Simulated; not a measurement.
# Ba2RuPt: one candidate structure, part 3 of 4

Where does Ba2RuPt go from the start given, layered alpha-NaFeO2 type (R-3m, No. 166)?

DFT PBE, scalar-relativistic, plane waves, PAW.

**4. The relaxation**


Contents of input.yaml:

```yaml
crystal:
  lattice:
    - [2.0388495777, 1.1771303525, 8.5101415868]
    - [-2.0388495777, 1.1771303525, 8.5101415868]
    - [0.0, -2.354260705, 8.5101415868]
  atoms:
    - { symbol: Ba, position: [0.2462553485, 0.2462553485, 0.2462553485] }
    - { symbol: Ba, position: [0.7537446515, 0.7537446515, 0.7537446515] }
    - { symbol: Ru, position: [0.0, 0.0, 0.0] }
    - { symbol: Pt, position: [0.5, 0.5, 0.5] }
basis:
  ecutwfc: 420
kpoints:
  mp_grid: { grid: [12, 12, 12] }
hamiltonian:
  xc: pbe
scf:
  occupations: { method: gaussian, width: 0.1 }
output:
  forces: true
  stress: true
  eigenvalues: true
relax:
  adjacent_minimum: "off"
  f_tol: 0.01
  max_steps: 80
  cell: { stress_tol: 0.05 }
```

The run is started by

```
$ dft run input.yaml --threads 1 --pin off --max-ram 2560MiB --backend cpu --events-out ev --progress --plain --runs-dir out
```

Log:

```text
Warning: RAYON_NUM_THREADS=1 ignored (pool sized by the plan → 1); use --threads N
basis.fft_grid_basis auto: the FFT boxes are laid along the combinations [[1, 0, -1], [0, 1, -1], [0, 0, 1]] of the cell's own vectors, 4.078, 4.078 and 8.830 Å long. The dense box has 30×30×60 points. Along the cell's own vectors, as sized, it would have 60×60×60, 4.00 times as many. Of the 12 symmetry operations that the crystal satisfies within crystal.symmetry.tolerance (time reversal apart; of a slab, those that keep its plane) the dense box along the cell's own vectors carries 12, and the one as laid loses 8 of those. basis.fft_grid_basis: typed keeps the cell's own vectors: state it where this run's energies or levels are differenced outside the engine with another run's, or held beside a run that keeps those vectors.
Engine: dft, x86_64-unknown-linux-gnu
Pseudopotentials: kind: paw
Pseudopotential: Ba, paw, valence charge 10, recommended cutoff 420 eV (normal), Ba.paw
Pseudopotential: Ru, paw, valence charge 16, recommended cutoff 420 eV (normal), Ru.paw
Pseudopotential: Pt, paw, valence charge 18, recommended cutoff 420 eV (normal), Pt.paw
Functional definition: PBE
  parameter kappa = 0.804
  parameter beta = 0.06672455060314922
  exchange = pbe_x(kappa = kappa, mu = beta*pi^2/3)
  correlation = pbe_c(beta = beta)
Crystal: 4 atoms, lattice volume = 122.546 Å³
Basis set: ecut = 420 eV, 2375 PW (Γ), FFT grids on a1−a3, a2−a3, a3, exchange–correlation on 60×60×120 points (8 copies of the dense FFT grid, shifted against one another)
Bands: 33, of which v1, the nominal top of the filled ones, is band 27 counted from 1 (26 counted from 0)
Symmetry: 12 space group operations
Space group: R-3m (ITA 166), of the structure as read, at distance tolerance 5.0e-5 Å
k-points: 189 of 1728
Non-local potential: Ba, projectors of the file, l = 0: 3, l = 1: 2, l = 2: 2, l = 3: 2
Non-local potential: Ru, projectors of the file, l = 0: 3, l = 1: 2, l = 2: 2, l = 3: 1
Non-local potential: Pt, projectors of the file, l = 0: 3, l = 1: 2, l = 2: 2, l = 3: 1
PAW form: soft (Blöchl's): semilocal exchange-correlation on the pseudo side does not see the compensation charge
PAW one-centre angular grid: Ba, 194 points (default); XC on 64 Gauss nodes
PAW one-centre angular grid: Ru, 590 points (default); XC on 64 Gauss nodes
PAW one-centre angular grid: Pt, 590 points (default); XC on 64 Gauss nodes
Initial density: superposition of atomic densities (neutral atoms: chi_scale 0, normalization atom), corrected by the library's trained network
Initial wavefunctions: pseudopotential atomic-orbital guess
Functional: x = pbe(κ = 0.804, μ = 0.2195149727645171), c = pbe(β = 0.06672455060314922)
SCF iter   1: F=—  HF=-30299.220061 eV  |F-HF|=—  |Δ(HF+E_count)|=         —  Δρ=1.46e-2  dr2=3.50e-1  ethr=1.77e-3  ⟨swp⟩=6.9  Hψ=28924  notcnv=0
preconditioner: auto → Kerker (q_TF=auto, 2.380 Å⁻¹)  [metal: Δε(μ)=0.008 eV  Ē_g=7.376 eV  σ=0.100 eV  W_gap=0.04  n_scr=30 (ndim 8)  ℏωp=19.6 eV  f_vac=0.000  D(μ)=5.95/eV (n_scr^D=44)]
SCF iter   2: F=—  HF=-30299.197717 eV  |F-HF|=—  |Δ(HF+E_count)|=   2.23e-2  Δρ=5.89e-3  dr2=9.30e-2  ethr=6.49e-4  ⟨swp⟩=1.9  Hψ=8039  notcnv=0  defer=1
SCF iter   3: F=—  HF=-30299.191918 eV  |F-HF|=—  |Δ(HF+E_count)|=   5.80e-3  Δρ=1.08e-3  dr2=1.62e-2  ethr=1.72e-4  ⟨swp⟩=1.2  Hψ=6060  notcnv=0  defer=1
SCF iter   4: F=—  HF=-30299.190128 eV  |F-HF|=—  |Δ(HF+E_count)|=   1.79e-3  Δρ=6.39e-4  dr2=3.56e-3  ethr=3.00e-5  ⟨swp⟩=2.0  Hψ=6679  notcnv=0  defer=1
SCF iter   5: F=—  HF=-30299.189537 eV  |F-HF|=—  |Δ(HF+E_count)|=   5.91e-4  Δρ=2.00e-4  dr2=7.77e-5  ethr=6.59e-6  ⟨swp⟩=2.2  Hψ=10631  notcnv=0  defer=1
SCF iter   6: F=—  HF=-30299.189555 eV  |F-HF|=—  |Δ(HF+E_count)|=   1.81e-5  Δρ=6.21e-5  dr2=8.67e-6  ethr=1.44e-7  ⟨swp⟩=2.4  Hψ=10844  notcnv=0  defer=17
SCF iter   7: F=—  HF=-30299.189557 eV  |F-HF|=—  |Δ(HF+E_count)|=   1.50e-6  Δρ=2.01e-5  dr2=7.12e-7  ethr=1.61e-8  ⟨swp⟩=2.1  Hψ=8920  notcnv=0  defer=20
SCF iter   8: F=—  HF=-30299.189557 eV  |F-HF|=—  |Δ(HF+E_count)|=   9.44e-8  Δρ=8.90e-6  dr2=1.22e-7  ethr=1.85e-10  ⟨swp⟩=10.1  Hψ=31834  notcnv=0
SCF iter   9: F=-30299.189557 eV  HF=-30299.189557 eV  |F-HF|=4.66e-10  |Δ(HF+E_count)|=   1.40e-8  Δρ=3.05e-6  dr2=9.16e-9  ethr=1.85e-10  ⟨swp⟩=4.2  Hψ=22714  notcnv=0
SCF 1 converged in 9 iterations: F = -30299.189557 eV  dr2 = 9.16e-9
relax step   1: F+E_penalty+E_count = -30299.18955689 eV  Δ(F+E_penalty+E_count) = +0.000e0 eV  max|allowed force component| = 1.394e-3 eV/Å  Δτ_max = 0.0000 Å  P = +0.045 GPa  Ω = 122.546 Å³  (9 SCF iters, dr2 threshold 1.00e-7 eV, accepted)
Crystal: 4 atoms, lattice volume = 122.521 Å³
Basis set: ecut = 420 eV, 2363 PW (Γ), FFT grids on a1−a3, a2−a3, a3, exchange–correlation on 60×60×120 points (8 copies of the dense FFT grid, shifted against one another)
Initial density: handed on by an earlier stage of this run
Initial wavefunctions: those handed on with the density
iter 1 solved again at ethr=8.49e-7 eV; its pass at ethr=3.10e-3 eV (dr2=4.59e-4 eV) is discarded
SCF iter   1: F=—  HF=-30299.190536 eV  |F-HF|=—  |Δ(HF+E_count)|=         —  Δρ=6.93e-4  dr2=4.06e-4  ethr=8.49e-7  ⟨swp⟩=3.0  Hψ=35574  notcnv=0
preconditioner: auto → Kerker (q_TF=auto, 2.380 Å⁻¹)  [metal: Δε(μ)=0.008 eV  Ē_g=7.344 eV  σ=0.100 eV  W_gap=0.05  n_scr=30 (ndim 8)  ℏωp=19.6 eV  f_vac=0.000  D(μ)=7.10/eV (n_scr^D=74)]
SCF iter   2: F=—  HF=-30299.190494 eV  |F-HF|=—  |Δ(HF+E_count)|=   4.21e-5  Δρ=2.86e-4  dr2=8.20e-5  ethr=7.52e-7  ⟨swp⟩=1.0  Hψ=6238  notcnv=0
SCF iter   3: F=—  HF=-30299.190503 eV  |F-HF|=—  |Δ(HF+E_count)|=   8.76e-6  Δρ=8.80e-5  dr2=1.02e-5  ethr=1.52e-7  ⟨swp⟩=2.3  Hψ=9886  notcnv=0
SCF iter   4: F=—  HF=-30299.190505 eV  |F-HF|=—  |Δ(HF+E_count)|=   2.10e-6  Δρ=2.21e-5  dr2=1.71e-6  ethr=1.88e-8  ⟨swp⟩=2.2  Hψ=9290  notcnv=0
SCF iter   5: F=—  HF=-30299.190505 eV  |F-HF|=—  |Δ(HF+E_count)|=   2.48e-7  Δρ=8.00e-6  dr2=3.16e-7  ethr=3.17e-9  ⟨swp⟩=2.1  Hψ=9281  notcnv=0
SCF iter   6: F=-30299.190505 eV  HF=-30299.190505 eV  |F-HF|=1.87e-8  |Δ(HF+E_count)|=   4.63e-9  Δρ=2.74e-6  dr2=2.70e-8  ethr=3.62e-10  ⟨swp⟩=4.8  Hψ=24036  notcnv=0
SCF 2 converged in 6 iterations: F = -30299.190505 eV  dr2 = 2.70e-8
relax step   2: F+E_penalty+E_count = -30299.19050519 eV  Δ(F+E_penalty+E_count) = -9.483e-4 eV  max|allowed force component| = 3.431e-3 eV/Å  Δτ_max = 0.0007 Å  P = -0.040 GPa  Ω = 122.521 Å³  energy of the carried Pulay correction = +6.671e-6 eV  (6 SCF iters, dr2 threshold 1.96e-7 eV, accepted)
Crystal: 4 atoms, lattice volume = 122.222 Å³
iter 1 solved again at ethr=2.16e-6 eV; its pass at ethr=3.10e-3 eV (dr2=1.16e-3 eV) is discarded
SCF iter   1: F=—  HF=-30299.190825 eV  |F-HF|=—  |Δ(HF+E_count)|=         —  Δρ=7.14e-4  dr2=8.98e-4  ethr=2.16e-6  ⟨swp⟩=2.0  Hψ=30110  notcnv=0
preconditioner: auto → Kerker (q_TF=auto, 2.381 Å⁻¹)  [metal: Δε(μ)=0.006 eV  Ē_g=7.349 eV  σ=0.100 eV  W_gap=0.03  n_scr=30 (ndim 8)  ℏωp=19.6 eV  f_vac=0.000  D(μ)=6.96/eV (n_scr^D=68)]
SCF iter   2: F=—  HF=-30299.190739 eV  |F-HF|=—  |Δ(HF+E_count)|=   8.56e-5  Δρ=2.73e-4  dr2=1.47e-4  ethr=1.66e-6  ⟨swp⟩=1.0  Hψ=6239  notcnv=0
SCF iter   3: F=—  HF=-30299.190720 eV  |F-HF|=—  |Δ(HF+E_count)|=   1.95e-5  Δρ=8.15e-5  dr2=1.53e-5  ethr=2.71e-7  ⟨swp⟩=2.0  Hψ=7592  notcnv=0
SCF iter   4: F=—  HF=-30299.190726 eV  |F-HF|=—  |Δ(HF+E_count)|=   6.37e-6  Δρ=2.14e-5  dr2=5.35e-7  ethr=2.84e-8  ⟨swp⟩=2.4  Hψ=10603  notcnv=0
SCF iter   5: F=—  HF=-30299.190726 eV  |F-HF|=—  |Δ(HF+E_count)|=   6.10e-8  Δρ=6.51e-6  dr2=4.34e-8  ethr=9.91e-10  ⟨swp⟩=2.0  Hψ=10422  notcnv=0
SCF iter   6: F=-30299.190726 eV  HF=-30299.190726 eV  |F-HF|=2.04e-9  |Δ(HF+E_count)|=   1.14e-8  Δρ=1.69e-6  dr2=6.35e-9  ethr=2.81e-11  ⟨swp⟩=6.1  Hψ=24451  notcnv=0
SCF 3 converged in 6 iterations: F = -30299.190726 eV  dr2 = 6.35e-9
relax step   3: F+E_penalty+E_count = -30299.19072634 eV  Δ(F+E_penalty+E_count) = -2.212e-4 eV  max|allowed force component| = 5.186e-3 eV/Å  Δτ_max = 0.0004 Å  P = -0.011 GPa  Ω = 122.222 Å³  energy of the carried Pulay correction = +3.821e-5 eV  (6 SCF iters, dr2 threshold 1.52e-8 eV, accepted)
Initial wavefunctions: pseudopotential atomic-orbital guess (no wavefunctions were taken with the density)
iter 1 solved again at ethr=6.30e-7 eV; its pass at ethr=3.10e-3 eV (dr2=3.40e-4 eV) is discarded
SCF iter   1: F=—  HF=-30299.190671 eV  |F-HF|=—  |Δ(HF+E_count)|=         —  Δρ=1.61e-5  dr2=3.66e-8  ethr=6.30e-7  ⟨swp⟩=3.9  Hψ=43880  notcnv=0
eigensolver tolerance schedule: the retry pair's looser diagonalisation over-reported the residual by 9294.16 of it (diagonalisation noise at an unbounded share of the residual, at the tolerance the schedule requests for it); recorded, not acted on — ethr = c·dr2/N_el stays at c = 1.0e-1
preconditioner: auto → Kerker (q_TF=auto, 2.381 Å⁻¹)  [metal: Δε(μ)=0.007 eV  Ē_g=7.351 eV  σ=0.100 eV  W_gap=0.04  n_scr=30 (ndim 8)  ℏωp=19.6 eV  f_vac=0.000  D(μ)=7.01/eV (n_scr^D=68)]
SCF iter   2: F=—  HF=-30299.190682 eV  |F-HF|=—  |Δ(HF+E_count)|=   1.15e-5  Δρ=7.88e-6  dr2=1.25e-8  ethr=6.78e-11  ⟨swp⟩=3.9  Hψ=16101  notcnv=0
SCF iter   3: F=—  HF=-30299.190683 eV  |F-HF|=—  |Δ(HF+E_count)|=   3.27e-7  Δρ=2.86e-6  dr2=2.41e-9  ethr=2.32e-11  ⟨swp⟩=2.1  Hψ=8979  notcnv=0
SCF iter   4: F=—  HF=-30299.190683 eV  |F-HF|=—  |Δ(HF+E_count)|=   4.80e-8  Δρ=3.76e-7  dr2=4.02e-10  ethr=4.47e-12  ⟨swp⟩=2.0  Hψ=9777  notcnv=0
SCF iter   5: F=—  HF=-30299.190683 eV  |F-HF|=—  |Δ(HF+E_count)|=  2.55e-11  Δρ=2.51e-7  dr2=8.08e-11  ethr=1.00e-12  ⟨swp⟩=1.3  Hψ=6319  notcnv=0
SCF iter   6: F=-30299.190683 eV  HF=-30299.190683 eV  |F-HF|=1.82e-11  |Δ(HF+E_count)|=  2.91e-11  Δρ=1.03e-7  dr2=2.46e-11  ethr=1.00e-12  ⟨swp⟩=5.4  Hψ=24270  notcnv=0
SCF 4 converged in 6 iterations: F = -30299.190683 eV  dr2 = 2.46e-11
relax step   4: F+E_penalty+E_count = -30299.19068285 eV  Δ(F+E_penalty+E_count) = +4.349e-5 eV  max|allowed force component| = 5.246e-3 eV/Å  Δτ_max = 0.0000 Å  P = -0.011 GPa  Ω = 122.222 Å³  stress off target by 1.54e-2 GPa  SCF on the basis re-selected at this cell (its energy is not comparable with the rows above)  (6 SCF iters)
basis re-selected at this cell: Δ(F+E_penalty+E_count) = +4.349e-5 eV, ΔP = +0.000 GPa vs the last step (what re-selecting the basis moved, of the pressure what is left beyond the Pulay correction that the steps carried, after the strain that the cell walked since its last selection, with what the two solves' SCF thresholds leave and, on support functions, any second-order correction that the steps lacked; it is no measure of the basis error at this ecutwfc). This SCF's stress stands 1.54e-2 GPa from its target on what of the cell is left free (relax.cell.stress_tol is 5.00e-2 GPa) and its largest allowed force component is 5.25e-3 eV/Å (relax.f_tol is 1.00e-2 eV/Å): within both
SCF converged after 6 iterations
Free energy (F): -30299.190683 eV
Harris-Foulkes:  -30299.190683 eV  (|F-HF|=1.82e-11)
Internal energy: -30299.155607 eV  (E = F + TS)
E sigma→0 (E₀):  -30299.173145 eV
Entropy (-TS):   -0.035076 eV (-8.769 meV/atom)
Fermi energy:    10.484293 eV
--- Per-component energies (eV) ---
  E_band       = -598.115916
  E_kinetic    = 1500.066209
  E_local      = -5329.317165  (includes V_loc(G=0)·N_el)
  E_nonlocal   = 666.151315
  E_hartree    = 1983.658300
  E_xc         = -787.439619
  E_vxc        = -811.687871  (∫ρ·V_xc dr)
  E_paw        = -23371.588137  (= ΣΔE_a)
  E_vpaw       = -590.645171  (= ΣTr[D̂ρ^β])
  E_aug_tail   = 0.000018  (compensation charges beyond the density's cutoff)
  E_ewald      = -4960.686529
  E_smearing   = -0.035076  (= −TS)
  E_closure    = 0.000000  (closes the sum)
  Σ components = -30299.190683   (vs F -30299.190683, Δ=0.00e0)
--- Forces (eV/Å), atoms counted from 1 ---
  atom   1  Ba     0.00000000     0.00000000     0.00524621
  atom   2  Ba     0.00000000    -0.00000000    -0.00524621
  atom   3  Ru    -0.00000000     0.00000000     0.00000000
  atom   4  Pt    -0.00000000    -0.00000000     0.00000000
  max |Σ_I F_I| component: 1.09e-27 eV/Å
--- Stress (GPa, compression-positive) ---
       -0.008439       0.000000       0.000000
        0.000000      -0.008439      -0.000000
        0.000000      -0.000000      -0.015390
  P = ⅓ Tr σ = -0.0108 GPa (-0.108 kbar)
--- Band table (eV; the first three rows and the last of 189) ---
  k-point 0: bands = ["-86.1542", "-60.4380", "-40.5234", "-40.3808", "-40.3808", "-30.5754", "-30.5754", "-30.3347", "-16.3022", "-16.2748", "-1.9108", "-1.4650", "-1.2750", "-1.2750", "-1.2035", "-1.2035", "7.0960", "8.1880", "8.6397", "8.6397", "8.8098", "8.8098", "9.3049", "10.0116", "10.0116", "10.1838", "10.2708", "10.2708", "10.4726", "13.5503", "13.5503", "14.4073", "15.4786"]
  k-point 1: bands = ["-86.1542", "-60.4380", "-40.5233", "-40.3810", "-40.3809", "-30.5759", "-30.5755", "-30.3346", "-16.2950", "-16.2693", "-1.8883", "-1.4670", "-1.3347", "-1.2882", "-1.2829", "-1.2203", "7.2349", "8.2320", "8.6573", "8.6610", "8.7842", "8.8509", "9.3445", "9.9587", "10.0491", "10.0508", "10.2666", "10.3845", "10.5755", "13.5351", "13.6774", "14.4330", "15.0280"]
  k-point 2: bands = ["-86.1542", "-60.4380", "-40.5233", "-40.3815", "-40.3810", "-30.5772", "-30.5759", "-30.3344", "-16.2753", "-16.2541", "-1.8279", "-1.5107", "-1.4894", "-1.4531", "-1.3239", "-1.2657", "7.5947", "8.3152", "8.6748", "8.7032", "8.7835", "8.9649", "9.4245", "9.8827", "9.9621", "10.1560", "10.2583", "10.2650", "11.1090", "13.4355", "14.0271", "14.2667", "14.4812"]
  k-point 188: bands = ["-86.1543", "-60.4380", "-40.5234", "-40.3808", "-40.3808", "-30.5754", "-30.5754", "-30.3347", "-16.2936", "-16.2835", "-1.7704", "-1.6235", "-1.2546", "-1.2546", "-1.2244", "-1.2244", "7.6807", "8.2134", "8.5182", "8.7085", "8.7085", "8.8336", "8.8336", "9.3852", "9.9447", "9.9447", "10.1307", "10.1307", "12.5090", "12.5099", "14.3121", "14.3121", "14.6455"]
--- Relaxed structure (3 steps of the walk, 3 accepted, 1 SCFs on fresh bases) ---
  F+E_penalty+E_count = -30299.19068285 eV   max|allowed force component| = 5.246e-3 eV/Å   (the final SCF, on the basis selected at the relaxed cell)
  cell:  # Å, volume = 122.2220 Å³
    - [2.028227345191433, 1.1709976037240337, 8.576802350176083]
    - [-2.028227345191433, 1.1709976037240337, 8.576802350176083]
    - [-2.914050768212759e-34, -2.3419952074480674, 8.576802350176083]
  atoms:
    - { symbol: Ba, position: [0.24626460364398428, 0.24626460364398428, 0.24626460364398428] }
    - { symbol: Ba, position: [0.7537353963560158, 0.7537353963560158, 0.7537353963560158] }
    - { symbol: Ru, position: [-1.061676590441209e-21, -1.061676590441223e-21, -1.061676590441229e-21] }
    - { symbol: Pt, position: [0.49999999999999994, 0.49999999999999994, 0.49999999999999994] }
```

It took 44 s on 1 thread of AMD EPYC 9R45 (Zen 5), shared host; peak memory 0.88 GiB.

Step by step:

| step | energy from step 1 (eV/cell) | largest force component (eV/Å) | pressure (GPa) | volume (Å³) |
| --- | --- | --- | --- | --- |
| 1 | 0.0000 | 0.0014 | 0.04 | 122.55 |
| 2 | -0.0009 | 0.0034 | -0.04 | 122.52 |
| 3 | -0.0012 | 0.0052 | -0.01 | 122.22 |
| 4 | -0.0011 | 0.0052 | -0.01 | 122.22 |

Step 1 is the start. Step 4 repeats the geometry before it on a plane-wave basis chosen anew for that cell, so its energy need not be comparable with the rows above.

Lengths and angles in the start's conventional setting:

|  | before | after | change |
| --- | --- | --- | --- |
| a (Å) | 4.078 | 4.056 | -0.5 % |
| b (Å) | 4.078 | 4.056 | -0.5 % |
| c (Å) | 25.530 | 25.730 | +0.8 % |
| volume (Å³/atom) | 30.64 | 30.56 | -0.3 % |
| shortest distance (Å) | 3.110 | 3.111 | 0.0 % |
| space group (0.01 Å) | R-3m | R-3m | same |

The run keeps the 12 symmetry operations of the start, so it could not have lowered the symmetry.

(Continued in part 4 of 4.)
